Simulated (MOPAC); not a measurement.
# CH4ClFOSn (SMILES [CH3][Sn]([OH])([F])[Cl]) at MNDO, part 2 of 2

MOPAC 23.2.5. The steps go on from the part before.

## Step 3: The doublet cation: a structure relaxation at MNDO

run.mop

```
GNORM=0.05 CYCLES=300 DISP CHARGE=1 MNDO AUX(PRECISION=6) THREADS=1


C     -1.492274 1     0.020757 1    -0.307520 1
Sn     0.589220 1     0.120263 1    -0.120016 1
O      1.326345 1    -0.855737 1     1.422004 1
F      1.487286 1    -0.718436 1    -1.565397 1
Cl     1.468791 1     2.247887 1    -0.058514 1
H     -1.923270 1     0.883931 1     0.220712 1
H     -1.734156 1     0.047720 1    -1.380530 1
H     -1.806663 1    -0.928672 1     0.152588 1
H      2.261259 1    -0.867509 1     1.469844 1
```

The run is started by

```bash
$ mopac run.mop
```

run.out:

```text
MOPAC v23.2.5
MNDO CALCULATION RESULTS

 *  MNDO       - The MNDO Hamiltonian to be used
 *
 *
 *
 *                 CHARGE ON SYSTEM = +1
 *
 *
 *
 *  THREADS=1  - MULTI-THREADING NOT USED
 *  CYCLES=    - DO A MAXIMUM OF 300 STEPS
 *  GNORM      - EXIT WHEN GRADIENT NORM DROPS BELOW 0.050
 *  AUX        - OUTPUT AUXILIARY INFORMATION
 *  DISP       - PRINT DISPERSION AND HYDROGEN BOND ENERGIES
GNORM=0.05 CYCLES=300 DISP CHARGE=1 MNDO AUX(PRECISION=6) THREADS=1

   ATOM   CHEMICAL          X               Y               Z
  NUMBER   SYMBOL      (ANGSTROMS)     (ANGSTROMS)     (ANGSTROMS)

     1       C         -1.49227400  *   0.02075700  *  -0.30752000  *
     2      Sn          0.58922000  *   0.12026300  *  -0.12001600  *
     3       O          1.32634500  *  -0.85573700  *   1.42200400  *
     4       F          1.48728600  *  -0.71843600  *  -1.56539700  *
     5      Cl          1.46879100  *   2.24788700  *  -0.05851400  *
     6       H         -1.92327000  *   0.88393100  *   0.22071200  *
     7       H         -1.73415600  *   0.04772000  *  -1.38053000  *
     8       H         -1.80666300  *  -0.92867200  *   0.15258800  *
     9       H          2.26125900  *  -0.86750900  *   1.46984400  *

          CARTESIAN COORDINATES

    NO.       ATOM           X           Y           Z

     1         C         -1.4923      0.0208     -0.3075
     2        Sn          0.5892      0.1203     -0.1200
     3         O          1.3263     -0.8557      1.4220
     4         F          1.4873     -0.7184     -1.5654
     5        Cl          1.4688      2.2479     -0.0585
     6         H         -1.9233      0.8839      0.2207
     7         H         -1.7342      0.0477     -1.3805
     8         H         -1.8067     -0.9287      0.1526
     9         H          2.2613     -0.8675      1.4698

           Empirical Formula: C H4 O Sn F Cl  =     9 atoms

      MOLECULAR POINT GROUP   :   C1

          UHF CALCULATION, NO. OF ALPHA ELECTRONS =   16
                           NO. OF BETA  ELECTRONS =   15

          Geometry optimization using EF

          DIAGONAL MATRIX USED AS START HESSIAN

 CYCLE:     1 TIME:   0.016 TIME LEFT:  2.00D  GRAD.:   120.918 HEAT:  141.6759
 CYCLE:     2 TIME:   0.000 TIME LEFT:  2.00D  GRAD.:   127.999 HEAT:  137.8366
 CYCLE:     3 TIME:   0.008 TIME LEFT:  2.00D  GRAD.:    69.988 HEAT:  133.7835
 CYCLE:     4 TIME:   0.008 TIME LEFT:  2.00D  GRAD.:   107.335 HEAT:  133.6360
 CYCLE:     5 TIME:   0.000 TIME LEFT:  2.00D  GRAD.:    66.044 HEAT:  130.5511
 CYCLE:     6 TIME:   0.008 TIME LEFT:  2.00D  GRAD.:    38.606 HEAT:  129.4665
 CYCLE:     7 TIME:   0.008 TIME LEFT:  2.00D  GRAD.:    22.720 HEAT:  128.9452
 CYCLE:     8 TIME:   0.000 TIME LEFT:  2.00D  GRAD.:    28.636 HEAT:  128.7996
 CYCLE:     9 TIME:   0.008 TIME LEFT:  2.00D  GRAD.:    18.555 HEAT:  128.5021
 CYCLE:    10 TIME:   0.000 TIME LEFT:  2.00D  GRAD.:    16.616 HEAT:  128.2598
[... 121 lines of further cycles ...]
 CYCLE:   132 TIME:   0.008 TIME LEFT:  2.00D  GRAD.:     0.244 HEAT:  126.9773
 CYCLE:   133 TIME:   0.000 TIME LEFT:  2.00D  GRAD.:     2.427 HEAT:  126.9792
 CYCLE:   134 TIME:   0.008 TIME LEFT:  2.00D  GRAD.:     1.904 HEAT:  126.9836
 CYCLE:   135 TIME:   0.008 TIME LEFT:  2.00D  GRAD.:     3.915 HEAT:  126.9832
 CYCLE:   136 TIME:   0.008 TIME LEFT:  2.00D  GRAD.:     2.490 HEAT:  126.9792
 CYCLE:   137 TIME:   0.000 TIME LEFT:  2.00D  GRAD.:     0.216 HEAT:  126.9771
 CYCLE:   138 TIME:   0.008 TIME LEFT:  2.00D  GRAD.:     0.637 HEAT:  126.9774
 CYCLE:   139 TIME:   0.000 TIME LEFT:  2.00D  GRAD.:     0.309 HEAT:  126.9771
 CYCLE:   140 TIME:   0.016 TIME LEFT:  2.00D  GRAD.:     2.149 HEAT:  126.9796
 CYCLE:   141 TIME:   0.000 TIME LEFT:  2.00D  GRAD.:     0.057 HEAT:  126.9769

 HEAT OF FORMATION IS ESSENTIALLY STATIONARY

 -------------------------------------------------------------------------------
 GNORM=0.05 CYCLES=300 DISP CHARGE=1 MNDO AUX(PRECISION=6) THREADS=1

     GEOMETRY OPTIMISED USING EIGENVECTOR FOLLOWING (EF).
     SCF FIELD WAS ACHIEVED

                              MNDO CALCULATION

          FINAL HEAT OF FORMATION =        126.97697 KCAL/MOL =     531.27165 KJ/MOL

          TOTAL ENERGY            =     -32903.97324 KCAL/MOL = ELECTRONIC ENERGY + CORE-CORE REPULSION
          ENERGY OF ATOMS         =      33030.95022 KCAL/MOL
                              SUM =        126.97697 KCAL/MOL
          DISPERSION ENERGY       =          0.00000 KCAL/MOL
                              SUM =        126.97697 KCAL/MOL = FINAL HEAT OF FORMATION

          TOTAL ENERGY            =      -1426.85133 EV
          ELECTRONIC ENERGY       =      -3479.29361 EV
          CORE-CORE REPULSION     =       2052.44228 EV
          COSMO AREA              =        138.74 SQUARE ANGSTROMS
          COSMO VOLUME            =        130.41 CUBIC ANGSTROMS

          GRADIENT NORM           =          0.05676          =       0.01892 PER ATOM
          IONIZATION POTENTIAL    =         17.028096 EV
          ALPHA SOMO LUMO (EV)    =        -17.047 -8.056
          BETA  SOMO LUMO (EV)    =        -17.028 -8.120
          NO. OF ALPHA ELECTRONS  =         16
          NO. OF BETA  ELECTRONS  =         15
          MOLECULAR WEIGHT        =        205.1834         POINT GROUP:  C1

          MOLECULAR DIMENSIONS (Angstroms)

            Atom       Atom       Distance
            H     9    H     7     5.19700
            H     8   Cl     5     4.44119
            H     6    F     4     3.58818

          SCF CALCULATIONS        =        158

          WALL-CLOCK TIME         =      0.719 SECONDS
          COMPUTATION TIME        =      0.551 SECONDS

   ATOM   CHEMICAL          X               Y               Z
  NUMBER   SYMBOL      (ANGSTROMS)     (ANGSTROMS)     (ANGSTROMS)

     1       C         -1.66901320  *  -0.09364733  *  -0.27055468  *
     2      Sn          0.51667404  *   0.24011653  *  -0.25550081  *
     3       O          1.40941410  *  -0.73186052  *   1.42101004  *
     4       F          1.59882377  *  -0.83041481  *  -1.34814962  *
     5      Cl          1.61572324  *   2.21472774  *  -0.01805019  *
     6       H         -2.03006956  *   0.50864843  *   0.57190859  *
     7       H         -1.92855051  *   0.28979475  *  -1.26654105  *
     8       H         -1.76623382  *  -1.17921896  *  -0.14639388  *
     9       H          2.23273723  *  -1.20015837  *   1.46704927  *

                             CARTESIAN COORDINATES

   1    C       -1.669013197    -0.093647327    -0.270554676
   2   Sn        0.516674042     0.240116530    -0.255500815
   3    O        1.409414097    -0.731860515     1.421010043
   4    F        1.598823772    -0.830414810    -1.348149621
   5   Cl        1.615723238     2.214727742    -0.018050191
   6    H       -2.030069565     0.508648431     0.571908587
   7    H       -1.928550506     0.289794745    -1.266541048
   8    H       -1.766233822    -1.179218960    -0.146393880
   9    H        2.232737226    -1.200158369     1.467049270

           Empirical Formula: C H4 O Sn F Cl  =     9 atoms

      MOLECULAR POINT GROUP   :   C1

          ALPHA EIGENVALUES
 -48.08927 -46.22273 -36.85542 -29.93847 -26.38155 -23.34065 -22.49887 -21.23771
 -20.79291 -20.52726 -19.81808 -19.27400 -19.05977 -17.75188 -17.42837 -17.04670
  -8.05615  -5.47297  -4.24548  -2.62024  -1.97767  -1.92031  -1.18960  -0.95456

           BETA EIGENVALUES
 -46.85369 -43.92998 -36.88156 -29.87392 -25.91228 -22.92511 -20.92567 -20.78181
 -20.20029 -19.88609 -19.26021 -18.97170 -17.77643 -17.40015 -17.02810  -8.11955
  -7.86239  -5.23033  -4.10190  -2.61682  -1.98266  -1.92425  -0.96769  -0.71839

              NET ATOMIC CHARGES AND DIPOLE CONTRIBUTIONS

  ATOM NO.   TYPE          CHARGE      No. of ELECS.   s-Pop       p-Pop
    1          C           0.270070        3.7299     1.27591     2.45402
    2         Sn           0.792816        3.2072     1.55775     1.64943
    3          O          -0.007524        6.0075     1.84392     4.16361
    4          F          -0.415937        7.4159     1.88085     5.53508
    5         Cl          -0.160775        7.1608     1.98657     5.17420
    6          H           0.081375        0.9186     0.91863
    7          H           0.085389        0.9146     0.91461
    8          H           0.076182        0.9238     0.92382
    9          H           0.278404        0.7216     0.72160
 DIPOLE           X         Y         Z       TOTAL
 POINT-CHG.    -7.399    -2.749     3.798     8.759
 HYBRID         2.627    -0.665    -0.399     2.739
 SUM           -4.772    -3.413     3.399     6.781

          ATOMIC ORBITAL ELECTRON POPULATIONS

     Atom    s        px        py        pz
    1  C   1.27591   0.49244   0.97318   0.98840
    2 Sn   1.55775   0.72488   0.55764   0.36692
    3  O   1.84392   1.28468   1.09560   1.78332
    4  F   1.88085   1.86082   1.83837   1.83589
    5 Cl   1.98657   1.82003   1.40990   1.94427
    6  H   0.91863
    7  H   0.91461
    8  H   0.92382
    9  H   0.72160

                    (SZ)    =    0.500000
                    (S**2)  =    0.754428

          ATOMIC ORBITAL SPIN POPULATIONS

    Atom   Total    s     px     py     pz
         Atomic
    1  C -0.0151 -0.000 -0.013 -0.001 -0.001
    2 Sn -0.0266  0.007 -0.009 -0.014 -0.011
    3  O  1.0467  0.019  0.234  0.719  0.074
    4  F -0.0048 -0.000  0.002 -0.001 -0.005
    5 Cl  0.0274 -0.000  0.009  0.020 -0.001
    6  H  0.0005  0.001
    7  H -0.0006 -0.001
    8  H -0.0000 -0.000
    9  H -0.0275 -0.028

 *                    *
 * JOB ENDED NORMALLY *
 *                    *

 TOTAL JOB TIME:             0.73 SECONDS

 == MOPAC DONE ==
```

Run time: 0.74 s. Hardware: 1 thread of Arm Neoverse N1, shared host.

Steps, from the record of the run:

```tsv
step	energy from the first frame kept (eV)	largest force (eV/Å)
0	0.0000	4.2711
6	-0.5521	0.5309
12	-0.6132	0.1101
18	-0.6246	0.0396
24	-0.6274	0.0596
30	-0.6295	0.0336
36	-0.6324	0.2988
42	-0.6347	0.0381
48	-0.6354	0.0358
54	-0.6358	0.0082
60	-0.6361	0.0132
66	-0.6362	0.0033
72	-0.6362	0.0140
78	-0.6364	0.0351
84	-0.6367	0.0785
90	-0.6370	0.0063
96	-0.6371	0.0085
102	-0.6373	0.0064
108	-0.6373	0.0271
114	-0.6374	0.0044
120	-0.6374	0.0055
126	-0.6374	0.0172
132	-0.6373	0.0737
138	-0.6374	0.0090
140	-0.6374	0.0014
```

After the run. Bond lengths: C1–Sn2 2.211 Å, Sn2–O3 2.134 Å, Sn2–F4 1.874 Å, Sn2–Cl5 2.272 Å, C1–H6 1.097 Å, C1–H7 1.098 Å, C1–H8 1.097 Å, O3–H9 0.948 Å. Some angles: C1–Sn2–O3 110.5°, C1–Sn2–F4 118.7°, C1–Sn2–Cl5 127.6°, O3–Sn2–F4 87.5°, O3–Sn2–Cl5 96.4°, F4–Sn2–Cl5 106.1°, Sn2–C1–H6 103.7°, Sn2–C1–H7 100.8°, Sn2–C1–H8 103.7°, Sn2–O3–H9 128.8°.

## Step 4: Outcome

What follows sums up all 2 parts.

Level: MNDO.

| quantity | value |
| --- | --- |
| run 1, MNDO: total energy at the end | -52.81148 Eh |
| run 1, MNDO: dipole moment | 3.68 D |
| run 1, MNDO: HOMO energy | -12.26 eV |
| run 1, MNDO: LUMO energy | -2.66 eV |
| run 1, MNDO: HOMO–LUMO gap | 9.60 eV |
| run 1, MNDO: heat of formation | -108.8 kcal/mol |
| doublet cation: total energy at the end | -52.43582 Eh |
| doublet cation: HOMO energy (over α and β) | -17.03 eV |
| doublet cation: LUMO energy (over α and β) | -8.12 eV |
| doublet cation: heat of formation | 127.0 kcal/mol |
| doublet cation: ⟨S²⟩ | 0.754 |
| adiabatic ionisation energy (to the doublet cation, no zero-point term) | 10.222 eV |

**Reading.** The adiabatic ionisation energy (to the doublet cation, no zero-point term) is 10.22 eV (986 kJ/mol). The optimisation (run 1, MNDO) took 119 steps and changed the energy by -0.126 eV. Mulliken charges (run 1, MNDO) run from -0.51 on O3 to +0.94 on Sn2. The optimisation (doublet cation) took 140 steps and changed the energy by -0.637 eV.
